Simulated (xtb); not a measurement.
# GFN-FF run of AlBH2F2 (SMILES F[B](F)[AlH2])

Aim: the energy change on altering one bond length of AlBH2F2 at GFN-FF, from 2 runs. 

The calculation is run with xtb 6.7.1 later snapshot.

6 further runs of the same task are left out: 6 set aside as unsound or not needed.

### 1 Starting point

AlBH2F2 has 6 atoms, charge 0, and is taken as a singlet. As SMILES, `F[B](F)[AlH2]`. Geometry: a GFN2-xTB relaxation, a rough one for these elements and not checked as a minimum.

Bond lengths: F1–B2 1.326 Å, B2–F3 1.326 Å, B2–Al4 2.141 Å, Al4–H5 1.557 Å, Al4–H6 1.557 Å. Angles: F1–B2–F3 110.9°, F1–B2–Al4 124.7°, F3–B2–Al4 124.4°, B2–Al4–H5 120.2°, B2–Al4–H6 120.1°, H5–Al4–H6 119.7°.

### 2 Energy and forces at GFN-FF

The input, geom.xyz:

```xyz
6
start
F      1.399770    -1.612550     0.036860
B      0.263650    -0.994570     0.330220
F     -0.512320    -1.763540     1.082440
Al    -0.256360     0.976800    -0.323820
H      0.718270     1.784460    -1.230030
H     -1.613000     1.609400     0.104320
```

Run with:

```
$ xtb --grad --gfnff -- geom.xyz | tee out.txt
```

The program printed:

```text
* xtb version 6.7.1
[...]
         ::                     SUMMARY                     ::
         :::::::::::::::::::::::::::::::::::::::::::::::::::::
         :: total energy              -0.396723108785 Eh    ::
         :: gradient norm              0.030934901556 Eh/a0 ::
         ::.................................................::
         :: bond energy               -0.371994397882 Eh    ::
         :: angle energy               0.000546136457 Eh    ::
         :: torsion energy             0.000010627973 Eh    ::
         :: repulsion energy           0.021028178453 Eh    ::
         :: electrostat energy        -0.044890882011 Eh    ::
         :: dispersion energy         -0.001421658711 Eh    ::
         :: HB energy                  0.000000000000 Eh    ::
         :: XB energy                  0.000000000000 Eh    ::
         :: bonded atm energy         -0.000001113064 Eh    ::
         :: external energy            0.000000000000 Eh    ::
         :: add. restraining           0.000000000000 Eh    ::
         :: total charge               0.000000000000 e     ::
[...]
molecular dipole:
                 x           y           z       tot (Debye)
 q only:       -0.474       1.810      -0.600       4.994
           -------------------------------------------------
          | TOTAL ENERGY               -0.396723108785 Eh   |
          | GRADIENT NORM               0.030934901556 Eh/α |
           -------------------------------------------------
########################################################################
[WARNING] Runtime exception occurred
-1- gfnff_setup: Could not read topology file.
########################################################################
[...]
```

Standard error:

```text
normal termination of xtb
```

It took 0.014 s on 1 thread of Arm Neoverse V1, shared host.

### 3 The distorted shape

The input, geom.xyz:

```xyz
6
AlBF2H2
F      1.25361    -1.73367     0.17276
B      0.11749    -1.11569     0.46612
F     -0.65848    -1.88466     1.21834
Al    -0.40252     0.85568    -0.18792
H      0.71827     1.78446    -1.23003
H     -1.75916     1.48828     0.24022
```

Run with:

```
$ xtb --grad --gff --uhf 0 -- geom.xyz > run.log
```

The program printed:

```text
* xtb version 6.7.1
[...]
         ::                     SUMMARY                     ::
         :::::::::::::::::::::::::::::::::::::::::::::::::::::
         :: total energy              -0.391842703091 Eh    ::
         :: gradient norm              0.051989856249 Eh/a0 ::
         ::.................................................::
         :: bond energy               -0.365193704544 Eh    ::
         :: angle energy               0.000546101532 Eh    ::
         :: torsion energy             0.000009534490 Eh    ::
         :: repulsion energy           0.019312233784 Eh    ::
         :: electrostat energy        -0.045065486731 Eh    ::
         :: dispersion energy         -0.001450438429 Eh    ::
         :: HB energy                  0.000000000000 Eh    ::
         :: XB energy                  0.000000000000 Eh    ::
         :: bonded atm energy         -0.000000943194 Eh    ::
         :: external energy            0.000000000000 Eh    ::
         :: add. restraining           0.000000000000 Eh    ::
         :: total charge               0.000000000000 e     ::
[...]
molecular dipole:
                 x           y           z       tot (Debye)
 q only:       -0.451       1.848      -0.631       5.093
           -------------------------------------------------
          | TOTAL ENERGY               -0.391842703091 Eh   |
          | GRADIENT NORM               0.051989856249 Eh/α |
           -------------------------------------------------
########################################################################
[WARNING] Runtime exception occurred
-1- gfnff_setup: Could not read topology file.
########################################################################
[...]
```

Standard error:

```text
normal termination of xtb
```

It took 0.014 s on 1 thread of Arm Neoverse V1, shared host.

### 4 Outcome

At GFN-FF:

```
                                                          quantity         value
                       first shape: steric energy (arbitrary zero)   -0.39672 Eh
                  first shape: dipole moment (from atomic charges)        4.99 D
                                    first shape: dispersion energy  -3.73 kJ/mol
                             first shape: largest force on an atom    0.885 eV/Å
                   distorted shape: steric energy (arbitrary zero)   -0.39184 Eh
              distorted shape: dipole moment (from atomic charges)        5.09 D
                                distorted shape: dispersion energy  -3.81 kJ/mol
                         distorted shape: largest force on an atom    1.717 eV/Å
energy change with the Al4–H5 bond stretched from 1.557 to 1.790 Å      0.133 eV
```

In words: With the Al4–H5 bond stretched from 1.557 to 1.790 Å the energy rises by 0.13 eV (3.1 kcal/mol). The first shape isn't relaxed at this level, so the change isn't measured from a minimum. The largest force (first shape) is 0.88 eV/Å: the shape isn't a stationary point for this species at this level.
